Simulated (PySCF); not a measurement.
# C₄H₁₀SSi₂: a tour of settings, part 2 of 2

PySCF 2.14.0. Atoms count from 0.

### Step 6. Spin-spin couplings: OPBE/STO-3G

The job: settings as JSON, then the geometry in Å.

```
{"job": {"kind": "j", "xc": "OPBE", "basis": "STO-3G", "scf": {"damp": 0.9, "max_cycle": 94}}, "charge": 0, "multiplicity": 1}
C     -2.695643    -0.427248     0.518854
C     -1.164609    -0.585539     0.551561
S     -0.464066    -1.875027     1.392821
C     -0.327899     0.407014    -0.180406
Si     0.929701    -0.446270    -1.496211
C      2.436308     0.140447    -0.372517
Si     1.235558     1.086469     0.872840
H     -3.195059    -1.236213     1.110689
H     -2.989258     0.572015     0.941202
H     -3.060880    -0.468879    -0.543220
H     -0.968474     1.212972    -0.631253
H      0.717717    -1.924948    -1.634093
H      0.818481     0.262206    -2.823633
H      2.989757    -0.708145     0.101894
H      3.198832     0.779412    -0.884280
H      1.294477     2.590766     0.763896
H      1.237848     0.633359     2.301648
```

Method: OPBE/STO-3G indirect spin-spin coupling, non-relativistic, gas phase.

The program printed:

```text
damping 0.90 in the first 6 cycles
final grid: 134152 points
cycle   1  E = -1122.5031116182  dE = -3.125e-01  |g| = 5.469e-01  |ddm| = 5.108e+00
cycle   2  E = -1122.5629238143  dE = -5.981e-02  |g| = 3.984e-01  |ddm| = 2.907e-01
cycle   3  E = -1122.5944664461  dE = -3.154e-02  |g| = 2.898e-01  |ddm| = 2.164e-01
cycle   4  E = -1122.6103648684  dE = -1.590e-02  |g| = 2.142e-01  |ddm| = 1.514e-01
cycle   5  E = -1122.6185410671  dE = -8.176e-03  |g| = 1.614e-01  |ddm| = 1.046e-01
cycle   6  E = -1122.6003733637  dE =  1.817e-02  |g| = 2.710e-01  |ddm| = 7.585e-01
cycle   7  E = -1122.4961785790  dE =  1.042e-01  |g| = 5.729e-01  |ddm| = 1.432e+00
cycle   8  E = -1122.6156497055  dE = -1.195e-01  |g| = 1.991e-01  |ddm| = 1.147e+00
cycle   9  E = -1122.6289145968  dE = -1.326e-02  |g| = 1.597e-02  |ddm| = 2.874e-01
cycle  10  E = -1122.6289427358  dE = -2.814e-05  |g| = 1.469e-02  |ddm| = 5.836e-02
cycle  11  E = -1122.6290320987  dE = -8.936e-05  |g| = 2.636e-03  |ddm| = 2.338e-02
cycle  12  E = -1122.6290349591  dE = -2.860e-06  |g| = 5.078e-04  |ddm| = 4.334e-03
cycle  13  E = -1122.6290350540  dE = -9.495e-08  |g| = 8.957e-05  |ddm| = 8.181e-04
cycle  14  E = -1122.6290350564  dE = -2.327e-09  |g| = 3.088e-05  |ddm| = 1.236e-04
cycle  15  E = -1122.6290350568  dE = -3.774e-10  |g| = 5.365e-06  |ddm| = 5.837e-05
converged SCF energy = -1122.6290350568

Indirect spin-spin couplings (Hz)
  i      j    bonds     total        FC       PSO       DSO        SD
  0 C    1 C    1     24.348    25.510    -1.407     0.244         -
  0 C    2 S    2     -0.680     0.184    -0.861    -0.003         -
  0 C    3 C    2      2.009     2.092    -0.110     0.027         -
  0 C    4 Si   3     -1.413    -1.430    -0.003     0.018     0.002
  0 C    5 C    4      0.209     0.244     0.017    -0.052         -
  0 C    6 Si   3     -1.625    -1.632    -0.006     0.022    -0.009
  0 C    7 H    1    104.225   103.599    -0.089     0.715         -
  0 C    8 H    1     98.176    97.525    -0.064     0.715         -
  0 C    9 H    1     97.970    97.316    -0.063     0.718         -
  0 C   10 H    3      1.520     1.363    -0.060     0.217         -
  0 C   11 H    4     -0.273    -0.229     0.008    -0.052         -
  0 C   16 H    4     -0.340    -0.265     0.012    -0.087         -
  1 C    2 S    1    -28.146   -16.504   -11.699     0.057         -
  1 C    3 C    1     23.581    25.827    -2.560     0.314         -
  1 C    4 Si   2      7.987     7.772     0.116    -0.039     0.138
  1 C    5 C    3      0.913     0.921     0.003    -0.012         -
  1 C    6 Si   2      7.191     7.053     0.124    -0.037     0.051
  1 C    7 H    2     -4.526    -4.219    -0.351     0.043         -
  1 C    8 H    2     -9.296    -9.285    -0.077     0.066         -
  1 C    9 H    2     -9.495    -9.493    -0.074     0.072         -
  1 C   10 H    2     -5.260    -4.836    -0.548     0.124         -
  1 C   11 H    3      1.663     1.465    -0.018     0.215         -
  1 C   12 H    3      0.433     0.594     0.012    -0.174         -
  1 C   14 H    4     -0.530    -0.268     0.006    -0.268         -
  1 C   15 H    3      0.666     0.839     0.007    -0.179         -
  1 C   16 H    3      1.513     1.374    -0.049     0.188         -
  2 S    3 C    2     -1.084     0.144    -1.234     0.005         -
  2 S    4 Si   3     -0.562    -0.424    -0.318    -0.004     0.183
  2 S    6 Si   3     -0.463    -0.386    -0.420    -0.005     0.347
  2 S    7 H    3     -0.608    -0.132    -0.505     0.030         -
  2 S    8 H    3     -0.136     0.404    -0.464    -0.075         -
  2 S    9 H    3     -0.119     0.418    -0.464    -0.073         -
  2 S   10 H    3     -0.669     0.209    -0.775    -0.103         -
  2 S   11 H    4      0.184    -0.044     0.166     0.061         -
  2 S   16 H    4      0.190    -0.059     0.182     0.066         -
  3 C    4 Si   1    -28.390   -26.907     0.160    -0.123    -1.520
  3 C    5 C    2      4.987     5.096    -0.159     0.050         -
  3 C    6 Si   1    -30.186   -28.752     0.187    -0.124    -1.497
  3 C    7 H    3      3.829     4.146    -0.009    -0.308         -
  3 C    8 H    3      0.936     0.939    -0.122     0.119         -
  3 C    9 H    3      0.959     0.957    -0.118     0.120         -
  3 C   10 H    1     97.409    96.701    -0.462     1.170         -
  3 C   11 H    2     -1.336    -1.357     0.092    -0.071         -
  3 C   12 H    2      0.354     0.297     0.074    -0.018         -
  3 C   13 H    3      1.643     1.798     0.001    -0.156         -
  3 C   14 H    3      3.250     3.443     0.017    -0.209         -
  3 C   15 H    2      0.664     0.610     0.074    -0.019         -
  3 C   16 H    2     -1.497    -1.513     0.095    -0.079         -
  4 Si   5 C    1    -33.816   -32.883     0.499    -0.095    -1.337
  4 Si   6 Si   2    -12.217   -12.574     0.160     0.015     0.182
  4 Si   7 H    4      0.223     0.105    -0.036     0.147     0.008
  4 Si   8 H    4      2.542     2.502    -0.050     0.132    -0.042
  4 Si   9 H    4      2.516     2.526     0.003    -0.023     0.010
  4 Si  10 H    2      5.087     5.174    -0.057     0.018    -0.048
  4 Si  11 H    1   -177.764  -178.368     1.182    -0.321    -0.258
  4 Si  12 H    1   -161.583  -162.181     1.117    -0.288    -0.231
  4 Si  13 H    2      6.819     6.870    -0.022     0.059    -0.088
  4 Si  14 H    2      6.292     6.352    -0.024     0.088    -0.124
  4 Si  15 H    3     -1.726    -1.925     0.003     0.155     0.041
  4 Si  16 H    3     -3.368    -3.640     0.009     0.210     0.053
  5 C    6 Si   1    -33.950   -32.941     0.442    -0.095    -1.356
  5 C   10 H    3      2.545     2.754     0.015    -0.224         -
  5 C   11 H    2      0.147     0.262     0.077    -0.193         -
  5 C   12 H    2      0.226     0.337     0.074    -0.185         -
  5 C   13 H    1     99.011    98.572    -0.414     0.853         -
  5 C   14 H    1    100.495   100.090    -0.425     0.830         -
  5 C   15 H    2      0.207     0.307     0.076    -0.176         -
  5 C   16 H    2      0.049     0.161     0.081    -0.192         -
  6 Si   8 H    4      2.253     2.250    -0.006     0.006     0.003
  6 Si   9 H    4      2.334     2.303    -0.055     0.139    -0.053
  6 Si  10 H    2      4.665     4.744    -0.056     0.025    -0.047
  6 Si  11 H    3     -3.419    -3.688     0.011     0.207     0.051
  6 Si  12 H    3     -1.787    -1.988     0.003     0.157     0.041
  6 Si  13 H    2      6.735     6.802    -0.034     0.059    -0.092
  6 Si  14 H    2      6.248     6.312    -0.033     0.086    -0.117
  6 Si  15 H    1   -160.837  -161.425     1.105    -0.289    -0.228
  6 Si  16 H    1   -178.809  -179.408     1.184    -0.324    -0.262
  7 H    8 H    2    -13.757   -12.179     0.547    -2.126         -
  7 H    9 H    2    -13.827   -12.253     0.547    -2.121         -
  7 H   10 H    4     -1.369    -0.400     0.278    -1.248         -
  7 H   11 H    5     -0.299    -0.015     0.074    -0.359         -
  7 H   12 H    5     -0.666     0.016     0.134    -0.816         -
  7 H   13 H    6     -0.594     0.050     0.108    -0.752         -
  7 H   14 H    6     -0.781     0.025     0.156    -0.962         -
  7 H   15 H    5     -0.654     0.039     0.134    -0.828         -
  7 H   16 H    5     -0.398    -0.039     0.079    -0.438         -
  8 H    9 H    2    -17.689   -16.209     0.534    -2.013         -
  8 H   10 H    4      0.678    -0.354    -0.260     1.293         -
  8 H   11 H    5     -0.455     0.206     0.171    -0.832         -
  8 H   12 H    5     -0.732    -0.295     0.105    -0.541         -
  8 H   13 H    6     -0.692    -0.012     0.135    -0.815         -
  8 H   14 H    6     -0.676    -0.022     0.132    -0.786         -
  8 H   15 H    5     -0.605    -0.596    -0.012     0.003         -
  8 H   16 H    5      0.370     0.353    -0.009     0.025         -
  9 H   10 H    4      0.450    -0.468    -0.230     1.148         -
  9 H   11 H    5      0.546     0.351    -0.043     0.238         -
  9 H   12 H    5     -0.551    -0.618    -0.031     0.098         -
  9 H   13 H    6     -0.662    -0.011     0.126    -0.777         -
  9 H   14 H    6     -0.663    -0.015     0.129    -0.777         -
  9 H   15 H    5     -0.687    -0.204     0.113    -0.596         -
  9 H   16 H    5     -0.551     0.149     0.171    -0.871         -
 10 H   11 H    3      0.746     1.930     0.166    -1.350         -
 10 H   12 H    3      1.767     1.331    -0.098     0.534         -
 10 H   13 H    4     -1.855    -0.485     0.242    -1.611         -
 10 H   14 H    4      0.211     0.984     0.128    -0.902         -
 10 H   15 H    3      1.578     1.164    -0.095     0.509         -
 10 H   16 H    3      0.804     2.008     0.167    -1.370         -
 11 H   12 H    2     10.659    12.356     0.041    -1.738         -
 11 H   13 H    3      1.855     1.740    -0.052     0.168         -
 11 H   14 H    3      1.436     2.785     0.168    -1.517         -
 11 H   15 H    4     -0.531     0.830     0.148    -1.509         -
 11 H   16 H    4      2.384     3.131     0.085    -0.832         -
 12 H   13 H    3      2.782     4.294     0.192    -1.705         -
 12 H   14 H    3      1.701     1.691    -0.034     0.045         -
 12 H   15 H    4      1.611     1.925     0.027    -0.341         -
 12 H   16 H    4     -0.521     0.841     0.147    -1.509         -
 13 H   14 H    2    -14.071   -12.877     0.528    -1.722         -
 13 H   15 H    3      2.842     4.344     0.193    -1.696         -
 13 H   16 H    3      1.829     1.719    -0.049     0.159         -
 14 H   15 H    3      1.783     1.749    -0.036     0.070         -
 14 H   16 H    3      1.323     2.658     0.167    -1.502         -
 15 H   16 H    2     10.686    12.371     0.042    -1.727         -
```

Run time: 10 s. Hardware: 1 thread of Arm Neoverse V2, shared host.

The run ended normally, but its values are not to be used for the molecule: the state lies near a triplet instability (lowest triplet Hessian root 0.044 Eh), which can inflate the couplings, so they are set aside; all coordinates were scaled by 1.03; the basis STO-3G is minimal. Its HOMO lies at -0.88 eV, against -6.15 eV in step 2 (PBE0/pcSseg-1), a different level, so the two don't compare directly.

### Step 7. Summary of results

The summary covers parts 1 to 2.

```
                                                                quantity                                            value
                                  ¹³C shifts against TMS (PBE0/pcSseg-1)                      277.6, 54.5, 46.9, -8.9 ppm
  ¹H shifts against TMS (PBE0/pcSseg-1, means over atoms taken as alike)           5.17, 4.84, 3.78, 2.91, 0.95, 0.51 ppm
                                  ³³S shifts against CS2 (PBE0/pcSseg-1)                                          719 ppm
²⁹Si shifts against TMS (PBE0/pcSseg-1, means over atoms taken as alike)                                        -14.3 ppm
                                         lowest singlet (PBE0/def2-SVPD)                      2.79 eV (444 nm), f = 0.000
                                brightest single state of those computed                      state 3, 4.75 eV, f = 0.109
                                                          lowest triplet                                          2.39 eV
                                           property runs in this session  5, of which 1 failed and 2 gave unsound results
```

**Reading.** Single values in the summary come from the first sound run of each kind (PBE0/pcSseg-1; PBE0/def2-SVPD), which need not be the best level. C1 (thiocarbonyl carbon) lies farthest downfield among carbon, at 277.6 ppm; the small n→π* gap of C=S deshields it strongly. At PBE0/pcSseg-1: The largest span, 1549 ppm, is at S2, where the paramagnetic term is -1274 ppm. The lowest singlet, at 2.79 eV, is HOMO→LUMO 0.99 and is dark; of the 6 states computed, the strongest absorption comes from state 3 at 4.75 eV. The lowest triplet lies 0.40 eV below the lowest singlet (triplets in Tamm-Dancoff, singlets in full TDDFT).
